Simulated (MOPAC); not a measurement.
# C2H2ClSi (SMILES [C]#C[SiH2]Cl) at MNDO

Aim: a geometry optimisation of C2H2ClSi. 

Program for the calculation: MOPAC 23.2.5.

12 further runs of the same task are left out: 12 set aside as unsound or not needed.

### Step 1. Starting point

C2H2ClSi has 6 atoms, charge 0, and is taken as a doublet. As SMILES, `[C]#C[SiH2]Cl`. All atoms were displaced at random from a relaxed shape. The run starts from this shape.

Bond lengths: C1–C2 1.239 Å, C2–Si3 1.822 Å, Si3–Cl4 2.032 Å, Si3–H5 1.482 Å, Si3–H6 1.470 Å. Angles: C1–C2–Si3 178.6°, C2–Si3–Cl4 108.8°, C2–Si3–H5 108.2°, C2–Si3–H6 108.1°, Cl4–Si3–H5 110.4°, Cl4–Si3–H6 108.2°, H5–Si3–H6 113.0°.

### Step 2. A structure relaxation at MNDO

Contents of mol.mop:

```
MNDO DISP UHF GNORM=0.01 CYCLES=300 MULLIK PRECISE DOUBLET AUX(PRECISION=9) THREADS=1
C2H2ClSi
[C]#C[SiH2]Cl
C 0.879267 1 -2.061693 1 1.148213 1
C 0.474400 1 -1.032767 1 0.588123 1
Si -0.083100 1 0.499493 1 -0.225383 1
Cl -1.786984 1 0.106978 1 -1.261332 1
H 0.988500 1 0.952845 1 -1.144030 1
H -0.397536 1 1.483640 1 0.819857 1
```

The run is started by

```console
$ mopac mol.mop
```

mol.out:

```text
MOPAC v23.2.5
MNDO CALCULATION RESULTS
[...]
 *  GNORM      - EXIT WHEN GRADIENT NORM DROPS BELOW 0.010
[...]
           Empirical Formula: C2 H2 Si Cl  =     6 atoms
      MOLECULAR POINT GROUP   :   Cs
[...]
 CYCLE:     1 TIME:   0.016 TIME LEFT:  2.00D  GRAD.:   132.527 HEAT:  89.71498
[...]
 CYCLE:    25 TIME:   0.008 TIME LEFT:  2.00D  GRAD.:     0.007 HEAT:  78.41051
[...]
     SCF FIELD WAS ACHIEVED
[...]
                              SUM =         78.41051 KCAL/MOL = FINAL HEAT OF FORMATION
          TOTAL ENERGY            =       -722.66771 EV
          ELECTRONIC ENERGY       =      -1649.65962 EV
          CORE-CORE REPULSION     =        926.99191 EV
          COSMO AREA              =        124.92 SQUARE ANGSTROMS
          COSMO VOLUME            =        113.23 CUBIC ANGSTROMS
          GRADIENT NORM           =          0.00730          =       0.00298 PER ATOM
          IONIZATION POTENTIAL    =         11.574670 EV
          ALPHA SOMO LUMO (EV)    =        -11.803  0.134
          BETA  SOMO LUMO (EV)    =        -11.575 -1.688
          NO. OF ALPHA ELECTRONS  =         11
          NO. OF BETA  ELECTRONS  =         10
          MOLECULAR WEIGHT        =         89.5763         POINT GROUP:  Cs
[...]
                             CARTESIAN COORDINATES
   1    C        0.822941778    -2.011601481     1.095149055
   2    C        0.477501574    -0.983345142     0.574730942
   3   Si       -0.025779011     0.473992574    -0.172271075
   4   Cl       -1.797314460     0.082605393    -1.266705998
   5    H        0.888379526     0.931543106    -1.087000636
   6    H       -0.354998756     1.440575068     0.743746128
           Empirical Formula: C2 H2 Si Cl  =     6 atoms
      MOLECULAR POINT GROUP   :   Cs
[...]
              NET ATOMIC CHARGES AND DIPOLE CONTRIBUTIONS
  ATOM NO.   TYPE          CHARGE      No. of ELECS.   s-Pop       p-Pop
    1          C           0.116049        3.8840     1.34880     2.53515
    2          C          -0.567673        4.5677     1.33734     3.23034
    3         Si           1.671382        2.3286     0.97507     1.35355
    4         Cl          -0.532440        7.5324     1.98708     5.54536
    5          H          -0.343662        1.3437     1.34366
    6          H          -0.343657        1.3437     1.34366
 DIPOLE           X         Y         Z       TOTAL
 POINT-CHG.     2.666     1.238     1.466     3.285
 HYBRID         0.241    -1.001     0.442     1.120
 SUM            2.907     0.238     1.909     3.486
[...]
                    (S**2)  =    0.973234
[...]
 * JOB ENDED NORMALLY *
[...]
```

Run time: 0.16 s. Hardware: 1 thread of AMD EPYC 7R43 (Zen 3), shared host.

The path in brief:

| step | energy from the first frame kept (eV) | largest force (eV/Å) |
| --- | --- | --- |
| 0 | 0.0000 | 3.8488 |
| 1 | -0.2812 | 4.5560 |
| 2 | -0.4055 | 2.2127 |
| 3 | -0.4779 | 0.4702 |
| 4 | -0.4804 | 0.5115 |
| 5 | -0.4851 | 0.1715 |
| 6 | -0.4861 | 0.1037 |
| 7 | -0.4874 | 0.1000 |
| 8 | -0.4892 | 0.0590 |
| 9 | -0.4895 | 0.0443 |
| 10 | -0.4897 | 0.0348 |
| 11 | -0.4900 | 0.0261 |
| 12 | -0.4901 | 0.0201 |
| 13 | -0.4901 | 0.0140 |
| 14 | -0.4901 | 0.0155 |
| 15 | -0.4902 | 0.0122 |
| 16 | -0.4902 | 0.0053 |
| 17 | -0.4902 | 0.0044 |
| 18 | -0.4902 | 0.0040 |
| 19 | -0.4902 | 0.0051 |
| 20 | -0.4902 | 0.0041 |
| 21 | -0.4902 | 0.0010 |
| 22 | -0.4902 | 0.0008 |
| 23 | -0.4902 | 0.0004 |
| 24 | -0.4902 | 0.0002 |

After the run. Bond lengths: C1–C2 1.203 Å, C2–Si3 1.713 Å, Si3–Cl4 2.119 Å, Si3–H5 1.372 Å, Si3–H6 1.372 Å. Angles: C1–C2–Si3 179.5°, C2–Si3–Cl4 108.3°, C2–Si3–H5 112.3°, C2–Si3–H6 112.3°, Cl4–Si3–H5 105.9°, Cl4–Si3–H6 105.9°, H5–Si3–H6 111.7°.

### Step 3. Outcome

At MNDO:

| quantity | value |
| --- | --- |
| total energy at the end | -26.55755 Eh |
| dipole moment | 3.49 D |
| HOMO energy (over α and β) | -11.57 eV |
| LUMO energy (over α and β) | -1.69 eV |
| heat of formation | 78.4 kcal/mol |
| ⟨S²⟩ | 0.973 |

What this shows: At the final geometry: Bond lengths: C1–C2 1.203 Å, C2–Si3 1.713 Å, Si3–Cl4 2.119 Å, Si3–H5 1.372 Å, Si3–H6 1.372 Å. Angles: C1–C2–Si3 179.5°, C2–Si3–Cl4 108.3°, C2–Si3–H5 112.3°, C2–Si3–H6 112.3°, Cl4–Si3–H5 105.9°, Cl4–Si3–H6 105.9°, H5–Si3–H6 111.7°. ⟨S²⟩ is 0.97 where a pure doublet has 0.75: the reference is spin-contaminated. The optimisation took 24 steps and changed the energy by -0.490 eV.
